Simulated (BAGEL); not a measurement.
# MgSiNH5O (SMILES [NH2][Mg][O][SiH3]): PBE0/def2-SVP (density fitting with qzvpp-jkfit)

Aim: the energy change on altering one bond length of MgSiNH5O at PBE0/def2-SVP (density fitting with qzvpp-jkfit), from 2 runs. 

The results are computed with BAGEL 1.2.2.

5 further runs of the same task are left out: 5 set aside as unsound or not needed. Runs told in other sessions of the task aren't counted.

### 1 The system as given

MgSiNH5O has 9 atoms, charge 0, and is taken as a singlet. As SMILES, `[NH2][Mg][O][SiH3]`. The coordinates come from a PBE0-D4/def2-TZVP relaxation.

Bond lengths: N1–Mg2 1.877 Å, Mg2–O3 1.794 Å, O3–Si4 1.610 Å, N1–H5 1.009 Å, N1–H6 1.009 Å, Si4–H7 1.493 Å, Si4–H8 1.493 Å, Si4–H9 1.493 Å. Some angles: N1–Mg2–O3 180.0°, Mg2–O3–Si4 179.7°, Mg2–N1–H5 126.4°, Mg2–N1–H6 126.4°, O3–Si4–H7 111.5°, O3–Si4–H8 111.5°, O3–Si4–H9 111.5°, H5–N1–H6 107.3°, H7–Si4–H8 107.4°, H7–Si4–H9 107.4°.

### 2 The energy at PBE0/def2-SVP (density fitting with qzvpp-jkfit)

calc.json

```json
{ "bagel" : [

{
  "title" : "molecule",
  "basis" : "svp",
  "df_basis" : "qzvpp-jkfit",
  "angstrom" : true,
  "geometry" : [
    { "atom" : "N", "xyz" : [   -0.348200,    2.587700,   -1.494000 ] },
    { "atom" : "Mg", "xyz" : [   -0.122000,    0.973000,   -0.565100 ] },
    { "atom" : "O", "xyz" : [    0.093400,   -0.570900,    0.323200 ] },
    { "atom" : "Si", "xyz" : [    0.279200,   -1.956700,    1.121200 ] },
    { "atom" : "H", "xyz" : [   -0.371300,    3.511700,   -1.090300 ] },
    { "atom" : "H", "xyz" : [   -0.469200,    2.692900,   -2.489800 ] },
    { "atom" : "H", "xyz" : [   -0.400400,   -3.086900,    0.420600 ] },
    { "atom" : "H", "xyz" : [    1.720900,   -2.320400,    1.259300 ] },
    { "atom" : "H", "xyz" : [   -0.294000,   -1.876500,    2.497800 ] }
  ]
},
{
  "title" : "ks",
  "xc_func" : "pbe0",
  "charge" : 0
},
{
  "title" : "print",
  "file" : "orbitals.molden",
  "orbitals" : true
}

]}
```

Launch:

```sh
$ BAGEL_NUM_THREADS=1 BAGEL calc.json > calc.out
```

Output:

```text
* using 1 threads per process

  ===============================================================
  ===============================================================

  *** Geometry ***

  { "atom" : "N", "xyz" : [     -0.658003,      4.890044,     -2.823251 ] },
  { "atom" : "Mg", "xyz" : [     -0.230547,      1.838704,     -1.067884 ] },
  { "atom" : "O", "xyz" : [      0.176500,     -1.078845,      0.610759 ] },
  { "atom" : "Si", "xyz" : [      0.527612,     -3.697627,      2.118761 ] },
  { "atom" : "H", "xyz" : [     -0.701655,      6.636151,     -2.060368 ] },
  { "atom" : "H", "xyz" : [     -0.886659,      5.088843,     -4.705040 ] },
  { "atom" : "H", "xyz" : [     -0.756646,     -5.833396,      0.794819 ] },
  { "atom" : "H", "xyz" : [      3.252030,     -4.384921,      2.379732 ] },
  { "atom" : "H", "xyz" : [     -0.555579,     -3.546071,      4.720158 ] },

  Number of auxiliary basis functions:      484

  Since a DF basis is specified, we compute 2- and 3-index integrals:
    o Being stored without compression. Storage requirement is 0.031 GB

  Number of basis functions:       89
  Number of electrons      :       46

    * METHOD: MOLECULE                             0.20

  *** Kohn-Sham DFT ***

    * Removing 14809 points whose weight is below 1.00e-10
    * Grid points: 119345

  === Nuclear Repulsion ===
   177.1948656045

       - DIIS with orbital gradients will be used.

  === KS iteration (pbe0 / svp) ===
      0       -576.41664950          0.14838434           0.44
      1       -440.38209227          0.18819425           0.40
      2       -424.76793398          0.13166160           0.39
      3       -581.74733012          0.11528262           0.40
      4       -609.86021265          0.09295149           0.39
      5       -620.80993074          0.04682642           0.40
      6       -613.46530278          0.10573185           0.39
      7       -599.18056888          0.11246946           0.39
      8       -621.65390028          0.02387588           0.39
      9       -621.93717777          0.01169782           0.39
     10       -621.97651440          0.00825062           0.39
     11       -622.00971119          0.00040135           0.39
     12       -622.00980909          0.00017376           0.39
     13       -622.00982286          0.00006037           0.40
     14       -622.00982459          0.00001340           0.39
     15       -622.00982470          0.00000248           0.39
     16       -622.00982470          0.00000071           0.39
     17       -622.00982470          0.00000011           0.39
     18       -622.00982470          0.00000004           0.39
     19       -622.00982470          0.00000001           0.39
    * SCF iteration converged.

    * Permanent dipole moment:
           (    0.113216,    -0.821158,     0.472633) a.u.

    * METHOD: KS                                   8.61

    * METHOD: PRINT                                0.03

  ===============================================================
```

Wall time 9 s (1 thread of AMD EPYC 9B14 (Zen 4), shared host); peak memory 0.5 GiB.

### 3 The distorted shape at the same level

calc.json

```json
{ "bagel": [

{
  "title": "molecule",
  "basis": "svp",
  "df_basis": "qzvpp-jkfit",
  "angstrom": true,
  "geometry": [
    { "atom": "N", "xyz": [      -0.564496,       2.642265,      -1.514719 ] },
    { "atom": "Mg", "xyz": [      -0.338296,       1.027565,      -0.585819 ] },
    { "atom": "O", "xyz": [      -0.122896,      -0.516335,       0.302481 ] },
    { "atom": "Si", "xyz": [       0.062904,      -1.902135,       1.100481 ] },
    { "atom": "H", "xyz": [      -0.587596,       3.566265,      -1.111019 ] },
    { "atom": "H", "xyz": [      -0.685496,       2.747465,      -2.510519 ] },
    { "atom": "H", "xyz": [      -0.616696,      -3.032335,       0.399881 ] },
    { "atom": "H", "xyz": [       1.720900,      -2.320400,       1.259300 ] },
    { "atom": "H", "xyz": [      -0.510296,      -1.821935,       2.477081 ] }
  ]
},

{ "title": "ks", "xc_func": "pbe0" },

{ "title": "print", "file": "orbitals.molden", "orbitals": true }

]}
```

Launch:

```sh
$ BAGEL_NUM_THREADS=1 BAGEL calc.json > calc.out
```

Output:

```text
* using 1 threads per process

  ===============================================================
  ===============================================================

  *** Geometry ***

  { "atom" : "N", "xyz" : [     -1.066743,      4.993157,     -2.862404 ] },
  { "atom" : "Mg", "xyz" : [     -0.639287,      1.941816,     -1.107037 ] },
  { "atom" : "O", "xyz" : [     -0.232240,     -0.975732,      0.571606 ] },
  { "atom" : "Si", "xyz" : [      0.118871,     -3.594514,      2.079608 ] },
  { "atom" : "H", "xyz" : [     -1.110396,      6.739264,     -2.099522 ] },
  { "atom" : "H", "xyz" : [     -1.295400,      5.191956,     -4.744193 ] },
  { "atom" : "H", "xyz" : [     -1.165387,     -5.730283,      0.755666 ] },
  { "atom" : "H", "xyz" : [      3.252030,     -4.384921,      2.379732 ] },
  { "atom" : "H", "xyz" : [     -0.964320,     -3.442958,      4.681005 ] },

  Number of auxiliary basis functions:      484

  Since a DF basis is specified, we compute 2- and 3-index integrals:
    o Being stored without compression. Storage requirement is 0.031 GB

  Number of basis functions:       89
  Number of electrons      :       46

    * METHOD: MOLECULE                             0.20

  *** Kohn-Sham DFT ***

    * Removing 14629 points whose weight is below 1.00e-10
    * Grid points: 119525

  === Nuclear Repulsion ===
   176.3367845554

       - DIIS with orbital gradients will be used.

  === KS iteration (pbe0 / svp) ===
      0       -575.97459129          0.15153370           0.42
      1       -440.87906331          0.18732000           0.39
      2       -426.33717204          0.12678633           0.39
      3       -576.44078331          0.12226026           0.40
      4       -610.85101513          0.08197095           0.39
      5       -615.38836626          0.08963561           0.40
      6       -619.39027525          0.04588313           0.39
      7       -612.38736744          0.09678989           0.39
      8       -605.71951558          0.08491500           0.40
      9       -621.80232836          0.01832997           0.41
     10       -621.88840648          0.01512281           0.40
     11       -621.99153009          0.00380846           0.40
     12       -621.99854357          0.00092549           0.40
     13       -621.99894679          0.00034293           0.40
     14       -621.99901178          0.00008710           0.39
     15       -621.99901665          0.00000931           0.39
     16       -621.99901670          0.00000153           0.39
     17       -621.99901670          0.00000037           0.40
     18       -621.99901670          0.00000008           0.39
     19       -621.99901670          0.00000003           0.39
     20       -621.99901670          0.00000001           0.39
    * SCF iteration converged.

    * Permanent dipole moment:
           (    0.285249,    -0.880497,     0.498409) a.u.

    * METHOD: KS                                   9.03

    * METHOD: PRINT                                0.03

  ===============================================================
```

It took 9.6 s on 1 thread of AMD EPYC 9B14 (Zen 4), shared host; peak memory 0.5 GiB.

### 4 What came out

At PBE0/def2-SVP (density fitting with qzvpp-jkfit):

```
                                                          quantity          value
                                         first shape: total energy  -622.00982 Eh
                                        first shape: dipole moment         2.43 D
                                          first shape: HOMO energy       -6.42 eV
                                          first shape: LUMO energy       -1.07 eV
                                        first shape: HOMO–LUMO gap        5.35 eV
                                     distorted shape: total energy  -621.99902 Eh
                                    distorted shape: dipole moment         2.67 D
                                      distorted shape: HOMO energy       -6.46 eV
                                      distorted shape: LUMO energy       -1.11 eV
                                    distorted shape: HOMO–LUMO gap        5.35 eV
energy change with the Si4–H8 bond stretched from 1.493 to 1.717 Å       0.294 eV
```

In words: With the Si4–H8 bond stretched from 1.493 to 1.717 Å the energy rises by 0.29 eV (6.8 kcal/mol). The first shape isn't relaxed at this level, so the change isn't measured from a minimum.
